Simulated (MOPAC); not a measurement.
# A workflow on CH3BN2S (SMILES NB1N=CS1), part 2 of 2

MOPAC 23.2.5. The steps go on from the part before.

## Step 5: Base: a saddle-point search at PM6 (run 4)

Input file ch3bn2s.mop:

```
gnorm=0.1 cycles=150 ts pm6 aux(precision=9) threads=1


N     -0.368483 +1     1.379007 +1    -0.243786 +1
B     -0.483464 +1     0.356321 +1     0.546979 +1
N     -0.258674 +1    -0.954405 +1     1.033588 +1
C      0.582895 +1    -1.556871 +1     0.243225 +1
S      1.255447 +1    -0.769776 +1    -1.180153 +1
H     -0.686160 +1     2.312438 +1    -0.333897 +1
H      0.495224 +1     0.717954 +1    -1.090144 +1
H      0.898049 +1    -2.596253 +1     0.442012 +1
```

Command:

```bash
$ mopac ch3bn2s.mop
```

ch3bn2s.out:

```text
MOPAC v23.2.5
PM6 CALCULATION RESULTS
[...]
 *  GNORM      - EXIT WHEN GRADIENT NORM DROPS BELOW 0.100
[...]
           Empirical Formula: C H3 N2 B S  =     8 atoms
      MOLECULAR POINT GROUP   :   Cs
[...]
 CYCLE:     1 TIME:   0.078 TIME LEFT:  2.00D  GRAD.:    13.624 HEAT:  38.45571
[...]
 CYCLE:     5 TIME:   0.008 TIME LEFT:  2.00D  GRAD.:     0.063 HEAT:  38.48105
[...]
     SCF FIELD WAS ACHIEVED
[...]
          FINAL HEAT OF FORMATION =         38.48105 KCAL/MOL =     161.00470 KJ/MOL
          COSMO AREA              =        113.63 SQUARE ANGSTROMS
          COSMO VOLUME            =        101.77 CUBIC ANGSTROMS
          GRADIENT NORM           =          0.06350          =       0.02245 PER ATOM
          IONIZATION POTENTIAL    =          9.212763 EV
          HOMO LUMO ENERGIES (EV) =         -9.213 -0.560
          NO. OF FILLED LEVELS    =         13
          MOLECULAR WEIGHT        =         85.9181         POINT GROUP:  Cs
[...]
                             CARTESIAN COORDINATES
   1    N       -0.349757807     1.359202273    -0.255102803
   2    B       -0.494677983     0.350785302     0.566527492
   3    N       -0.261410801    -0.954978074     1.044198080
   4    C        0.579219329    -1.543026878     0.233610815
   5    S        1.253366141    -0.766565107    -1.182563377
   6    H       -0.675288316     2.285932493    -0.373757395
   7    H        0.485320349     0.757012922    -1.048408038
   8    H        0.898628313    -2.580611986     0.425534019
           Empirical Formula: C H3 N2 B S  =     8 atoms
      MOLECULAR POINT GROUP   :   Cs
[...]
              NET ATOMIC CHARGES AND DIPOLE CONTRIBUTIONS
  ATOM NO.   TYPE          CHARGE      No. of ELECS.   s-Pop       p-Pop       d-Pop
    1          N          -0.603201        5.6032     1.53727     4.06593
    2          B           0.558899        2.4411     0.97000     1.47110
    3          N          -0.424647        5.4246     1.70420     3.72044
    4          C           0.214935        3.7851     1.14646     2.63860
    5          S          -0.633467        6.6335     1.95653     4.57039     0.10655
    6          H           0.291806        0.7082     0.70819
    7          H           0.407613        0.5924     0.59239
    8          H           0.188062        0.8119     0.81194
 DIPOLE           X         Y         Z       TOTAL
 POINT-CHG.    -2.182     2.046     1.777     3.479
 HYBRID         0.311     0.762    -0.904     1.222
 SUM           -1.870     2.808     0.874     3.485
[...]
 * JOB ENDED NORMALLY *
[...]
```

It took 0.14 s on 1 thread of Arm Neoverse N1, shared host.

The path in brief:

```
step  energy from the first frame kept (eV)  largest force (eV/Å)
   0                                 0.0000                0.4607
   1                                 0.0018                0.1521
   2                                 0.0011                0.0293
   3                                 0.0011                0.0068
   4                                 0.0011                0.0017
```

After the run. Bond lengths: N1–B2 1.309 Å, B2–N3 1.410 Å, N3–C4 1.307 Å, C4–S5 1.750 Å, N1–H6 0.989 Å, C4–H8 1.102 Å. Angles: N1–B2–N3 155.2°, B2–N3–C4 108.2°, N3–C4–S5 123.4°, B2–N1–H6 139.5°, N3–C4–H8 120.1°, S5–C4–H8 116.5°. A long bond or contact: N1–H7 1.300 Å.

## Step 6: Base: vibrational wavenumbers at PM6 (run 5)

Input file calc.mop:

```
FORCE PM6 AUX(PRECISION=9) THREADS=1
frequencies of CH3BN2S

N     -0.349758 +1     1.359202 +1    -0.255103 +1
B     -0.494678 +1     0.350785 +1     0.566527 +1
N     -0.261411 +1    -0.954978 +1     1.044198 +1
C      0.579219 +1    -1.543027 +1     0.233611 +1
S      1.253366 +1    -0.766565 +1    -1.182563 +1
H     -0.675288 +1     2.285932 +1    -0.373757 +1
H      0.485320 +1     0.757013 +1    -1.048408 +1
H      0.898628 +1    -2.580612 +1     0.425534 +1
```

Command:

```bash
$ mopac calc.mop
```

calc.out:

```text
MOPAC v23.2.5
PM6 CALCULATION RESULTS
[...]
           Empirical Formula: C H3 N2 B S  =     8 atoms
      MOLECULAR POINT GROUP   :   Cs
[...]
 DIPOLE           X         Y         Z       TOTAL
 POINT-CHG.    -0.219    -3.472    -0.002     3.479
 HYBRID        -1.189     0.285    -0.001     1.222
 SUM           -1.408    -3.188    -0.003     3.485
          GRADIENT NORM =   0.09544
[...]
         ENERGY IS NOT MEANINGFULL. ZERO POINT ENERGY PRINTED
[...]
 FREQUENCY         -1245.46         N 1 -- H 7         -66.7% (-89.1%)     87.4%
[...]
 FREQUENCY           247.59         B 2 -- C 4         +23.1% (127.7%)      0.0%
[...]
 FREQUENCY          1607.95         N 3 -- C 4         +31.6% ( 80.6%)     99.9%
[...]
 FREQUENCY          1778.65         N 1 -- B 2         +30.6% ( 82.9%)     95.5%
[...]
 FREQUENCY          2682.33         C 4 -- H 8         +97.0% ( 99.9%)     99.9%
[...]
 FREQUENCY          2821.81         N 1 -- H 6         +97.2% ( 99.9%)     99.9%
[...]
           FORCE CONSTANT IN CARTESIAN COORDINATES (Millidynes/A)
    ATOM   CHEMICAL       X               Y               Z
   NUMBER   SYMBOL  FORCE CONSTANT  FORCE CONSTANT  FORCE CONSTANT
      1       N       11.193736        3.561380        0.540551
      2       B       12.533724        2.844076        0.842507
      3       N        5.683973       10.524968        0.803386
      4       C        5.333901       11.015527        1.720385
      5       S        3.056727        2.465414        0.226200
      6       H        2.878632        2.064295        0.105750
      7       H        0.969724       -0.320655        0.197029
      8       H        2.768087        1.995953        0.358530
[...]
 * JOB ENDED NORMALLY *
[...]
```

It took 0.26 s on 1 thread of Arm Neoverse N1, shared host.

## Step 7: Base: a reaction path at PM6 (path step 0.1 angstrom) (run 6)

Input file calc.mop:

```
PM6 CYCLES=60 X-PRIORITY=0.1 IRC=1* AUX(PRECISION=6) T=10M THREADS=1
irc of CH3BN2S

N -0.349758 1 1.359202 1 -0.255103 1
B -0.494678 1 0.350785 1 0.566527 1
N -0.261411 1 -0.954978 1 1.044198 1
C 0.579219 1 -1.543027 1 0.233611 1
S 1.253366 1 -0.766565 1 -1.182563 1
H -0.675288 1 2.285932 1 -0.373757 1
H 0.485320 1 0.757013 1 -1.048408 1
H 0.898628 1 -2.580612 1 0.425534 1
```

Command:

```bash
$ mopac calc.mop
```

calc.out:

```text
MOPAC v23.2.5
PM6 CALCULATION RESULTS
[...]
          CARTESIAN COORDINATES
    NO.       ATOM           X           Y           Z
     1         N         -0.3498      1.3592     -0.2551
     2         B         -0.4947      0.3508      0.5665
     3         N         -0.2614     -0.9550      1.0442
     4         C          0.5792     -1.5430      0.2336
     5         S          1.2534     -0.7666     -1.1826
     6         H         -0.6753      2.2859     -0.3738
     7         H          0.4853      0.7570     -1.0484
     8         H          0.8986     -2.5806      0.4255
           Empirical Formula: C H3 N2 B S  =     8 atoms
      MOLECULAR POINT GROUP   :   Cs
[...]
 DIPOLE           X         Y         Z       TOTAL
 POINT-CHG.    -0.219    -3.472    -0.002     3.479
 HYBRID        -1.188     0.285    -0.001     1.222
 SUM           -1.408    -3.188    -0.003     3.485
          GRADIENT NORM =   0.09518
[...]
     POINT   POTENTIAL  +  ENERGY LOST   =   TOTAL      ERROR    REF%   MOVEMENT
       1      38.48105      0.00000         38.48105   0.00000     1   %  0.0000
[...]
     POINT   POTENTIAL  +  ENERGY LOST   =   TOTAL      ERROR    REF%   MOVEMENT
       1      38.48105      0.00000         38.48105   0.00000     1   %  0.0000
[...]
 * JOB ENDED NORMALLY *
[...]
```

It took 5.1 s on 1 thread of Arm Neoverse N1, shared host.

The path in brief:

```
step  energy from the first frame kept (eV)
   0                                 0.0000
   4                                 0.0093
   8                                 0.0311
  12                                 0.0697
  16                                 0.1304
  20                                 0.2199
  24                                 0.3519
  28                                 0.5384
  32                                 0.8130
  36                                 0.8356
  40                                 0.6635
  44                                 0.5201
  48                                 0.3832
  52                                 0.2473
  56                                 0.0976
  60                                -0.0919
  64                                -0.3337
  68                                -0.5823
  72                                -0.7482
  76                                -0.8094
  80                                -0.8286
  81                                -0.8297
```

## Step 8: Summary of results

What follows sums up all 2 parts.

| quantity | value |
| --- | --- |
| run 1, PM6: dipole moment | 2.41 D |
| run 1, PM6: HOMO energy | -9.15 eV |
| run 1, PM6: LUMO energy | -0.41 eV |
| run 1, PM6: HOMO–LUMO gap | 8.74 eV |
| run 1, PM6: heat of formation | -1.3 kcal/mol |
| base, run 2: dipole moment | 1.06 D |
| base, run 2: HOMO energy | -9.62 eV |
| base, run 2: LUMO energy | -0.35 eV |
| base, run 2: HOMO–LUMO gap | 9.27 eV |
| base, run 2: heat of formation | 17.8 kcal/mol |
| run 3, PM6: dipole moment | 3.02 D |
| run 3, PM6: HOMO energy | -9.28 eV |
| run 3, PM6: LUMO energy | -0.56 eV |
| run 3, PM6: HOMO–LUMO gap | 8.73 eV |
| run 3, PM6: heat of formation | 38.4 kcal/mol |
| base, run 4: dipole moment | 3.48 D |
| base, run 4: HOMO energy | -9.21 eV |
| base, run 4: LUMO energy | -0.56 eV |
| base, run 4: HOMO–LUMO gap | 8.65 eV |
| base, run 4: heat of formation | 38.5 kcal/mol |
| base, run 5: heat of formation | 38.5 kcal/mol |
| base, run 5: lowest harmonic wavenumber | 1245i cm⁻¹ (imaginary) |
| base, run 5: highest harmonic wavenumber | 2822 cm⁻¹ |
| base, run 6: heat of formation | 38.5 kcal/mol |

The optimisation (run 1, PM6) took 26 steps and changed the energy by -0.111 eV. The optimisation (base, run 2) took 48 steps and changed the energy by -10.219 eV. Bonds broke or formed on the way. 1 mode is imaginary (lowest 1245i cm⁻¹): a first-order saddle point.
